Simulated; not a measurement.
# RbIr3: a trial structure relaxed, part 2 of 2

Aim: relax RbIr3 from this start, BiF3 (D0_3) type (Fm-3m, No. 225), and see where it ends.

DFT PBE, scalar-relativistic, plane waves, PAW. The steps go on from the part before.

### Step 4. Full relaxation

Input file input.yaml:

```yaml
crystal:
  lattice:
    - [0.0, 3.2886973748, 3.2886973748]
    - [3.2886973748, 0.0, 3.2886973748]
    - [3.2886973748, 3.2886973748, 0.0]
  atoms:
    - { symbol: Rb, position: [0.0, 0.0, 0.0] }
    - { symbol: Ir, position: [0.5, 0.5, 0.5] }
    - { symbol: Ir, position: [0.25, 0.25, 0.25] }
    - { symbol: Ir, position: [0.75, 0.75, 0.75] }
basis:
  ecutwfc: 420
kpoints:
  mp_grid: { grid: [12, 12, 12] }
hamiltonian:
  xc: pbe
scf:
  occupations: { method: gaussian, width: 0.1 }
output:
  forces: true
  stress: true
  eigenvalues: true
relax:
  adjacent_minimum: "off"
  f_tol: 0.01
  max_steps: 80
  cell: { stress_tol: 0.05 }
```

On the command line:

```console
$ dft run input.yaml --threads 1 --pin off --max-ram 2560MiB --backend cpu --events-out ev --progress --plain --runs-dir out
```

Log:

```text
Warning: RAYON_NUM_THREADS=1 ignored (pool sized by the plan → 1); use --threads N
Engine: dft, x86_64-unknown-linux-gnu
Pseudopotentials: kind: paw
Pseudopotential: Rb, paw, valence charge 9, recommended cutoff 420 eV (normal), Rb.paw
Pseudopotential: Ir, paw, valence charge 17, recommended cutoff 420 eV (normal), Ir.paw
Functional definition: PBE
  parameter kappa = 0.804
  parameter beta = 0.06672455060314922
  exchange = pbe_x(kappa = kappa, mu = beta*pi^2/3)
  correlation = pbe_c(beta = beta)
Crystal: 4 atoms, lattice volume = 71.138 Å³
Basis set: ecut = 420 eV, 1411 PW (Γ), exchange–correlation on 64×64×64 points (8 copies of the dense FFT grid, shifted against one another)
Bands: 36, of which v1, the nominal top of the filled ones, is band 30 counted from 1 (29 counted from 0)
Symmetry: 48 space group operations
Space group: Fm-3m (ITA 225), of the structure as read, at distance tolerance 4.1e-5 Å
k-points: 72 of 1728
Non-local potential: Rb, projectors of the file, l = 0: 3, l = 1: 2, l = 2: 2
Non-local potential: Ir, projectors of the file, l = 0: 3, l = 1: 2, l = 2: 2, l = 3: 1
PAW form: soft (Blöchl's): semilocal exchange-correlation on the pseudo side does not see the compensation charge
PAW one-centre angular grid: Rb, 110 points (default); XC on 64 Gauss nodes
PAW one-centre angular grid: Ir, 590 points (default); XC on 64 Gauss nodes
Initial density: superposition of atomic densities (neutral atoms: chi_scale 0, normalization atom), corrected by the library's trained network
Initial wavefunctions: pseudopotential atomic-orbital guess
Functional: x = pbe(κ = 0.804, μ = 0.2195149727645171), c = pbe(β = 0.06672455060314922)
SCF iter   1: F=—  HF=-39066.781361 eV  |F-HF|=—  |Δ(HF+E_count)|=         —  Δρ=1.30e-2  dr2=1.46e-1  ethr=1.77e-3  ⟨swp⟩=5.6  Hψ=10205  notcnv=0
preconditioner: auto → Kerker (q_TF=auto, 2.652 Å⁻¹)  [metal: Δε(μ)=0.015 eV  Ē_g=7.616 eV  σ=0.100 eV  W_gap=0.08  n_scr=14 (ndim 8)  ℏωp=26.4 eV  f_vac=0.000  D(μ)=6.50/eV (n_scr^D=64)]
SCF iter   2: F=—  HF=-39066.772130 eV  |F-HF|=—  |Δ(HF+E_count)|=   9.23e-3  Δρ=7.00e-3  dr2=4.31e-2  ethr=2.43e-4  ⟨swp⟩=1.0  Hψ=3168  notcnv=0
SCF iter   3: F=—  HF=-39066.767171 eV  |F-HF|=—  |Δ(HF+E_count)|=   4.96e-3  Δρ=7.62e-4  dr2=7.15e-4  ethr=7.18e-5  ⟨swp⟩=1.1  Hψ=2585  notcnv=0
SCF iter   4: F=—  HF=-39066.767018 eV  |F-HF|=—  |Δ(HF+E_count)|=   1.53e-4  Δρ=3.14e-4  dr2=8.69e-5  ethr=1.19e-6  ⟨swp⟩=2.0  Hψ=3529  notcnv=0
SCF iter   5: F=—  HF=-39066.766994 eV  |F-HF|=—  |Δ(HF+E_count)|=   2.44e-5  Δρ=7.76e-5  dr2=4.67e-6  ethr=1.45e-7  ⟨swp⟩=2.3  Hψ=3643  notcnv=0
SCF iter   6: F=—  HF=-39066.766994 eV  |F-HF|=—  |Δ(HF+E_count)|=   5.16e-7  Δρ=1.53e-5  dr2=2.16e-7  ethr=7.79e-9  ⟨swp⟩=2.1  Hψ=3665  notcnv=0
SCF iter   7: F=-39066.766994 eV  HF=-39066.766994 eV  |F-HF|=1.59e-9  |Δ(HF+E_count)|=  3.78e-10  Δρ=2.72e-6  dr2=6.17e-9  ethr=1.67e-10  ⟨swp⟩=5.9  Hψ=9983  notcnv=0
SCF 1 converged in 7 iterations: F = -39066.766994 eV  dr2 = 6.17e-9
relax step   1: F+E_penalty+E_count = -39066.76699356 eV  Δ(F+E_penalty+E_count) = +0.000e0 eV  max|allowed force component| = 5.551e-17 eV/Å  Δτ_max = 0.0000 Å  P = +0.054 GPa  Ω = 71.138 Å³  (7 SCF iters, dr2 threshold 1.00e-7 eV, accepted)
Crystal: 4 atoms, lattice volume = 71.222 Å³
Initial density: handed on by an earlier stage of this run
Initial wavefunctions: those handed on with the density
iter 1 solved again at ethr=6.88e-9 eV; its pass at ethr=3.10e-3 eV (dr2=4.13e-6 eV) is discarded
SCF iter   1: F=—  HF=-39066.766957 eV  |F-HF|=—  |Δ(HF+E_count)|=         —  Δρ=7.36e-5  dr2=4.46e-6  ethr=6.88e-9  ⟨swp⟩=2.2  Hψ=11132  notcnv=0
preconditioner: auto → Kerker (q_TF=auto, 2.651 Å⁻¹)  [metal: Δε(μ)=0.002 eV  Ē_g=7.625 eV  σ=0.100 eV  W_gap=0.01  n_scr=14 (ndim 8)  ℏωp=26.4 eV  f_vac=0.000  D(μ)=6.44/eV (n_scr^D=64)]
SCF iter   2: F=—  HF=-39066.766958 eV  |F-HF|=—  |Δ(HF+E_count)|=   1.05e-6  Δρ=3.98e-5  dr2=1.49e-6  ethr=6.88e-9  ⟨swp⟩=1.0  Hψ=2592  notcnv=0
SCF iter   3: F=—  HF=-39066.766958 eV  |F-HF|=—  |Δ(HF+E_count)|=   3.58e-7  Δρ=8.16e-6  dr2=8.53e-8  ethr=2.48e-9  ⟨swp⟩=2.7  Hψ=3827  notcnv=0
iter 4 did not close the SCF: its close was put off for the readings that it lacked (scf_convergence_deferred on its scf_iter line)
SCF iter   4: F=-39066.766958 eV  HF=-39066.766958 eV  |F-HF|=1.40e-9  |Δ(HF+E_count)|=   2.44e-8  Δρ=2.25e-6  dr2=3.50e-9  ethr=1.42e-10  ⟨swp⟩=2.0  Hψ=3746  notcnv=0
iter 5 did not close the SCF: its close was put off for the readings that it lacked (scf_convergence_deferred on its scf_iter line)
SCF iter   5: F=-39066.766958 eV  HF=-39066.766958 eV  |F-HF|=3.64e-11  |Δ(HF+E_count)|=  5.31e-10  Δρ=3.21e-7  dr2=1.05e-10  ethr=5.84e-12  ⟨swp⟩=2.2  Hψ=3732  notcnv=0
SCF iter   6: F=-39066.766958 eV  HF=-39066.766958 eV  |F-HF|=0.00e0  |Δ(HF+E_count)|=  7.28e-12  Δρ=7.15e-8  dr2=3.73e-12  ethr=1.00e-12  ⟨swp⟩=2.0  Hψ=6631  notcnv=0
SCF 2 converged in 6 iterations: F = -39066.766958 eV  dr2 = 3.73e-12
relax step   2: F+E_penalty+E_count = -39066.76695798 eV  Δ(F+E_penalty+E_count) = +3.557e-5 eV  max|allowed force component| = 1.688e-16 eV/Å  Δτ_max = 0.0000 Å  P = -0.110 GPa  Ω = 71.222 Å³  energy of the carried Pulay correction = -2.083e-5 eV  (6 SCF iters, dr2 threshold 7.17e-9 eV, rejected (line search))
Crystal: 4 atoms, lattice volume = 71.165 Å³
iter 1 solved again at ethr=3.23e-9 eV; its pass at ethr=3.10e-3 eV (dr2=1.94e-6 eV) is discarded
SCF iter   1: F=—  HF=-39066.766990 eV  |F-HF|=—  |Δ(HF+E_count)|=         —  Δρ=4.97e-5  dr2=2.07e-6  ethr=3.23e-9  ⟨swp⟩=2.2  Hψ=11129  notcnv=0
preconditioner: auto → Kerker (q_TF=auto, 2.652 Å⁻¹)  [metal: Δε(μ)=0.002 eV  Ē_g=7.629 eV  σ=0.100 eV  W_gap=0.01  n_scr=14 (ndim 8)  ℏωp=26.4 eV  f_vac=0.000  D(μ)=6.42/eV (n_scr^D=64)]
SCF iter   2: F=—  HF=-39066.766992 eV  |F-HF|=—  |Δ(HF+E_count)|=   1.35e-6  Δρ=2.69e-5  dr2=7.03e-7  ethr=3.23e-9  ⟨swp⟩=1.0  Hψ=2592  notcnv=0
SCF iter   3: F=—  HF=-39066.766991 eV  |F-HF|=—  |Δ(HF+E_count)|=   1.68e-7  Δρ=5.60e-6  dr2=3.99e-8  ethr=1.17e-9  ⟨swp⟩=2.7  Hψ=3788  notcnv=0
SCF iter   4: F=—  HF=-39066.766991 eV  |F-HF|=—  |Δ(HF+E_count)|=   1.15e-8  Δρ=1.50e-6  dr2=1.44e-9  ethr=6.65e-11  ⟨swp⟩=2.0  Hψ=3762  notcnv=0
SCF iter   5: F=—  HF=-39066.766991 eV  |F-HF|=—  |Δ(HF+E_count)|=  1.75e-10  Δρ=2.11e-7  dr2=4.23e-11  ethr=2.40e-12  ⟨swp⟩=2.3  Hψ=3743  notcnv=0
SCF iter   6: F=-39066.766991 eV  HF=-39066.766991 eV  |F-HF|=7.28e-12  |Δ(HF+E_count)|=    0.00e0  Δρ=4.84e-8  dr2=1.72e-12  ethr=1.00e-12  ⟨swp⟩=4.1  Hψ=8286  notcnv=0
SCF 3 converged in 6 iterations: F = -39066.766991 eV  dr2 = 1.72e-12
relax step   3: F+E_penalty+E_count = -39066.76699133 eV  Δ(F+E_penalty+E_count) = +2.230e-6 eV  max|allowed force component| = 2.313e-16 eV/Å  Δτ_max = 0.0000 Å  P = -0.000 GPa  Ω = 71.165 Å³  energy of the carried Pulay correction = -6.824e-6 eV  (6 SCF iters, accepted)
Initial wavefunctions: pseudopotential atomic-orbital guess (no wavefunctions were taken with the density)
iter 1 solved again at ethr=3.25e-7 eV; its pass at ethr=3.10e-3 eV (dr2=1.95e-4 eV) is discarded
SCF iter   1: F=—  HF=-39066.766993 eV  |F-HF|=—  |Δ(HF+E_count)|=         —  Δρ=1.30e-6  dr2=1.26e-9  ethr=3.25e-7  ⟨swp⟩=3.2  Hψ=16765  notcnv=0
eigensolver tolerance schedule: the retry pair's looser diagonalisation over-reported the residual by 155005.78 of it (diagonalisation noise at an unbounded share of the residual, at the tolerance the schedule requests for it); recorded, not acted on — ethr = c·dr2/N_el stays at c = 1.0e-1
SCF iter   2: F=—  HF=-39066.766995 eV  |F-HF|=—  |Δ(HF+E_count)|=   1.71e-6  Δρ=6.81e-7  dr2=2.09e-10  ethr=2.10e-12  ⟨swp⟩=4.1  Hψ=8217  notcnv=0
SCF iter   3: F=—  HF=-39066.766995 eV  |F-HF|=—  |Δ(HF+E_count)|=  2.91e-11  Δρ=4.78e-7  dr2=1.07e-10  ethr=1.00e-12  ⟨swp⟩=1.0  Hψ=2592  notcnv=0
iter 4 did not close the SCF: its close was put off for the readings that it lacked (scf_convergence_deferred on its scf_iter line)
SCF iter   4: F=-39066.766995 eV  HF=-39066.766995 eV  |F-HF|=0.00e0  |Δ(HF+E_count)|=  2.18e-11  Δρ=8.84e-8  dr2=6.83e-12  ethr=1.00e-12  ⟨swp⟩=1.0  Hψ=2592  notcnv=0
iter 5 did not close the SCF: its close was put off for the readings that it lacked (scf_convergence_deferred on its scf_iter line)
SCF iter   5: F=-39066.766995 eV  HF=-39066.766995 eV  |F-HF|=7.28e-12  |Δ(HF+E_count)|=    0.00e0  Δρ=7.52e-8  dr2=4.66e-12  ethr=1.00e-12  ⟨swp⟩=1.0  Hψ=2592  notcnv=0
iter 6 did not close the SCF: its close was put off for the readings that it lacked (scf_convergence_deferred on its scf_iter line)
SCF iter   6: F=-39066.766995 eV  HF=-39066.766995 eV  |F-HF|=7.28e-12  |Δ(HF+E_count)|=  7.28e-12  Δρ=4.58e-8  dr2=1.38e-12  ethr=1.00e-12  ⟨swp⟩=1.0  Hψ=2592  notcnv=0
iter 7 did not close the SCF: its close was put off for the readings that it lacked (scf_convergence_deferred on its scf_iter line)
SCF iter   7: F=-39066.766995 eV  HF=-39066.766995 eV  |F-HF|=0.00e0  |Δ(HF+E_count)|=  7.28e-12  Δρ=1.82e-8  dr2=2.66e-13  ethr=1.00e-12  ⟨swp⟩=1.0  Hψ=2592  notcnv=0
SCF iter   8: F=-39066.766995 eV  HF=-39066.766995 eV  |F-HF|=1.46e-11  |Δ(HF+E_count)|=  1.46e-11  Δρ=1.23e-8  dr2=1.10e-13  ethr=1.00e-12  ⟨swp⟩=1.6  Hψ=5595  notcnv=0
SCF 4 converged in 8 iterations: F = -39066.766995 eV  dr2 = 1.10e-13
relax step   4: F+E_penalty+E_count = -39066.76699512 eV  Δ(F+E_penalty+E_count) = -3.790e-6 eV  max|allowed force component| = 2.683e-16 eV/Å  Δτ_max = 0.0000 Å  P = -0.000 GPa  Ω = 71.165 Å³  stress off target by 1.30e-5 GPa  SCF on the basis re-selected at this cell (its energy is not comparable with the rows above)  (8 SCF iters)
basis re-selected at this cell: Δ(F+E_penalty+E_count) = -3.790e-6 eV, ΔP = +0.000 GPa vs the last step (what re-selecting the basis moved, of the pressure what is left beyond the Pulay correction that the steps carried, after the strain that the cell walked since its last selection, with what the two solves' SCF thresholds leave and, on support functions, any second-order correction that the steps lacked; it is no measure of the basis error at this ecutwfc). This SCF's stress stands 1.30e-5 GPa from its target on what of the cell is left free (relax.cell.stress_tol is 5.00e-2 GPa) and its largest allowed force component is 2.68e-16 eV/Å (relax.f_tol is 1.00e-2 eV/Å): within both
SCF converged after 8 iterations
Free energy (F): -39066.766995 eV
Harris-Foulkes:  -39066.766995 eV  (|F-HF|=1.46e-11)
Internal energy: -39066.734888 eV  (E = F + TS)
E sigma→0 (E₀):  -39066.750942 eV
Entropy (-TS):   -0.032107 eV (-8.027 meV/atom)
Fermi energy:    17.988275 eV
--- Per-component energies (eV) ---
  E_band       = -532.901235
  E_kinetic    = 2064.877598
  E_local      = -4662.036138  (includes V_loc(G=0)·N_el)
  E_nonlocal   = 398.019926
  E_hartree    = 1717.291553
  E_xc         = -931.735398
  E_vxc        = -1033.459015  (∫ρ·V_xc dr)
  E_paw        = -30289.860742  (= ΣΔE_a)
  E_vpaw       = -734.886890  (= ΣTr[D̂ρ^β])
  E_aug_tail   = 0.000196  (compensation charges beyond the density's cutoff)
  E_ewald      = -7363.291884
  E_smearing   = -0.032107  (= −TS)
  E_closure    = -0.000000  (closes the sum)
  Σ components = -39066.766995   (vs F -39066.766995, Δ=0.00e0)
--- Forces (eV/Å), atoms counted from 1 ---
  atom   1  Rb    -0.00000000     0.00000000    -0.00000000
  atom   2  Ir     0.00000000    -0.00000000     0.00000000
  atom   3  Ir     0.00000000    -0.00000000    -0.00000000
  atom   4  Ir    -0.00000000     0.00000000     0.00000000
  max |Σ_I F_I| component: 3.70e-17 eV/Å
--- Stress (GPa, compression-positive) ---
       -0.000013       0.000000      -0.000000
        0.000000      -0.000013       0.000000
       -0.000000       0.000000      -0.000013
  P = ⅓ Tr σ = -0.0000 GPa (-0.000 kbar)
--- Band table (eV; the first three rows and the last of 72) ---
  k-point 0: bands = ["-73.9711", "-73.5369", "-73.5339", "-30.8347", "-30.8347", "-30.8347", "-30.4710", "-30.4710", "-30.4710", "-30.4081", "-30.4081", "-30.4081", "-8.3215", "6.9605", "6.9605", "6.9605", "10.9835", "13.3739", "13.3739", "14.8286", "14.8286", "14.8286", "15.9711", "15.9711", "15.9711", "17.1908", "17.1908", "17.1908", "17.6902", "17.6902", "18.0862", "18.0862", "22.1605", "23.0823", "23.0823", "23.0823"]
  k-point 1: bands = ["-73.9711", "-73.5369", "-73.5339", "-30.8353", "-30.8353", "-30.8346", "-30.4699", "-30.4699", "-30.4685", "-30.4109", "-30.4087", "-30.4087", "-8.3187", "6.9119", "6.9592", "6.9592", "11.1533", "13.4420", "13.4420", "14.7292", "14.7982", "14.7982", "15.8652", "15.9490", "15.9490", "17.1697", "17.1697", "17.2903", "17.6740", "17.6740", "18.1060", "18.1060", "21.6959", "22.9987", "22.9987", "23.1446"]
  k-point 2: bands = ["-73.9710", "-73.5368", "-73.5341", "-30.8370", "-30.8370", "-30.8343", "-30.4666", "-30.4666", "-30.4616", "-30.4185", "-30.4102", "-30.4102", "-8.3110", "6.7971", "6.9561", "6.9561", "11.6096", "13.6378", "13.6378", "14.4569", "14.7255", "14.7255", "15.7494", "15.8910", "15.8910", "17.0540", "17.0540", "17.3887", "17.6537", "17.6537", "18.1694", "18.1694", "20.6073", "22.7863", "22.7863", "23.3713"]
  k-point 71: bands = ["-73.9706", "-73.5357", "-73.5357", "-30.8554", "-30.8342", "-30.8342", "-30.4780", "-30.4352", "-30.4295", "-30.4295", "-30.4243", "-30.4243", "-8.2704", "6.7472", "6.7472", "6.9719", "13.1085", "13.7346", "13.7346", "14.5892", "14.6833", "15.2327", "15.2327", "16.1491", "16.1491", "16.2160", "16.3345", "16.7996", "17.8286", "17.8286", "18.6276", "19.3453", "19.3549", "19.8862", "19.8862", "24.5316"]
--- Relaxed structure (3 steps of the walk, 2 accepted, 1 SCFs on fresh bases) ---
  F+E_penalty+E_count = -39066.76699512 eV   max|allowed force component| = 2.683e-16 eV/Å   (the final SCF, on the basis selected at the relaxed cell)
  cell:  # Å, volume = 71.1654 Å³
    - [5.732293537007539e-35, 3.2891197842487587, 3.2891197842487587]
    - [3.2891197842487587, -6.369215041119491e-36, 3.2891197842487587]
    - [3.2891197842487587, 3.2891197842487587, -5.095372032895589e-35]
  atoms:
    - { symbol: Rb, position: [1.029411753209451e-35, -5.413943294657113e-36, -2.020697145188923e-35] }
    - { symbol: Ir, position: [0.5, 0.5, 0.5] }
    - { symbol: Ir, position: [0.25, 0.25, 0.25] }
    - { symbol: Ir, position: [0.75, 0.75, 0.75] }
```

Wall time 18 s (1 thread of Intel Xeon 6975P-C (Granite Rapids), shared host); peak memory 0.47 GiB.

Step by step:

```csv
step,E - E(step 1) (eV/cell),largest force component (eV/Å),pressure (GPa),volume (Å³)
1,0.0000,0.0000,0.05,71.14
2,0.0000,0.0000,-0.11,71.22
3,0.0000,0.0000,0.00,71.17
4,0.0000,0.0000,0.00,71.17
```

Step 1 is the start. Step 4 repeats the geometry before it on a plane-wave basis chosen anew for that cell, so its energy need not be comparable with the rows above. Step 2 was tried and not accepted.

Lengths and angles in the start's conventional setting:

|  | before | after | change |
| --- | --- | --- | --- |
| a (Å) | 6.577 | 6.578 | 0.0 % |
| b (Å) | 6.577 | 6.578 | 0.0 % |
| c (Å) | 6.577 | 6.578 | 0.0 % |
| volume (Å³/atom) | 17.78 | 17.79 | 0.0 % |
| shortest distance (Å) | 2.848 | 2.848 | 0.0 % |
| space group (0.01 Å) | Fm-3m | Fm-3m | same |

The run keeps the 48 symmetry operations of the start, so it could not have lowered the symmetry.

### Step 5. Changing settings: mp_grid.grid [18, 18, 18], preconditioner none

Input file input.yaml:

```yaml
crystal:
  lattice:
    - [0.0, 3.2891197842, 3.2891197842]
    - [3.2891197842, 0.0, 3.2891197842]
    - [3.2891197842, 3.2891197842, 0.0]
  atoms:
    - { symbol: Rb, position: [0.0, 0.0, 0.0] }
    - { symbol: Ir, position: [0.5, 0.5, 0.5] }
    - { symbol: Ir, position: [0.25, 0.25, 0.25] }
    - { symbol: Ir, position: [0.75, 0.75, 0.75] }
basis:
  ecutwfc: 420
kpoints:
  mp_grid: { grid: [18, 18, 18] }
hamiltonian:
  xc: pbe
scf:
  occupations: { method: gaussian, width: 0.1 }
  mixing: { preconditioner: none }
output:
  forces: true
  eigenvalues: true
  stress: true
```

On the command line:

```console
$ dft run input.yaml --threads 1 --pin off --max-ram 2560MiB --backend cpu --events-out ev --progress --plain --runs-dir out
```

Log, shortened:

```text
Warning: RAYON_NUM_THREADS=1 ignored (pool sized by the plan → 1); use --threads N
[...]
[... 4 set-up lines as earlier in the session ...]
[...]
Crystal: 4 atoms, lattice volume = 71.165 Å³
Basis set: ecut = 420 eV, 1411 PW (Γ), exchange–correlation on 64×64×64 points (8 copies of the dense FFT grid, shifted against one another)
Bands: 36, of which v1, the nominal top of the filled ones, is band 30 counted from 1 (29 counted from 0)
[... 2 set-up lines as earlier in the session ...]
k-points: 195 of 5832
[...]
SCF iter   1: F=—  HF=-39066.780405 eV  |F-HF|=—  |Δ(HF+E_count)|=         —  Δρ=1.30e-2  dr2=1.45e-1  ethr=1.77e-3  ⟨swp⟩=5.6  Hψ=27701  notcnv=0
[...]
SCF iter   8: F=-39066.766074 eV  HF=-39066.766074 eV  |F-HF|=1.91e-9  |Δ(HF+E_count)|=   1.37e-7  Δρ=4.50e-6  dr2=6.56e-9  ethr=1.67e-10  ⟨swp⟩=4.5  Hψ=26870  notcnv=0
[...]
SCF converged after 8 iterations
Free energy (F): -39066.766074 eV
[...]
E sigma→0 (E₀):  -39066.749135 eV
Entropy (-TS):   -0.033878 eV (-8.470 meV/atom)
Fermi energy:    17.988929 eV
[...]
--- Forces (eV/Å), atoms counted from 1 ---
  atom   1  Rb    -0.00000000    -0.00000000    -0.00000000
  atom   2  Ir     0.00000000    -0.00000000    -0.00000000
  atom   3  Ir     0.00000000    -0.00000000     0.00000000
  atom   4  Ir     0.00000000    -0.00000000    -0.00000000
[...]
--- Stress (GPa, compression-positive) ---
        0.011363      -0.000000       0.000000
       -0.000000       0.011363      -0.000000
       -0.000000      -0.000000       0.011363
  P = ⅓ Tr σ = 0.0114 GPa (0.114 kbar)
--- Band table (eV; the first three rows and the last of 195) ---
[...]
```

It took 11 s on 1 thread of Intel Xeon 6975P-C (Granite Rapids), shared host; peak memory 0.61 GiB.

```
    run     ending  energy change  pressure (GPa)  gap (eV)  force (eV/Å)  cycles  time
 step 4  converged              0             0.0      0.00          0.00       -  18 s
variant  converged  +0.2 meV/atom             0.0      0.00          0.00       8  11 s
```

Changing the k-point mesh and mixing leaves the energy as it was (+0.2 meV/atom).

### Step 6. Results

What follows sums up all 2 parts. Changes of volume or cell count from the first structure of part 1.

Formation energies count from the elements, computed with the same settings in runs not shown here.

| quantity | value |
| --- | --- |
| cell (conventional) | a = 6.578 Å, b = 6.578 Å, c = 6.578 Å, α = 90.00°, β = 90.00°, γ = 90.00° |
| space group | Fm-3m (No. 225) |
| volume | 17.79 Å³/atom |
| gap on the mesh | none (metal) |
| formation energy from the elements | +1.634 eV/atom |

In words: The space group stayed Fm-3m, and from the first guess the volume went from 23.22 to 17.79 Å³/atom. The formation energy of +1.63 eV/atom is positive, so the elements lie lower than this structure; another structure of the compound can lie lower. Spin-orbit coupling is left out for Ir.
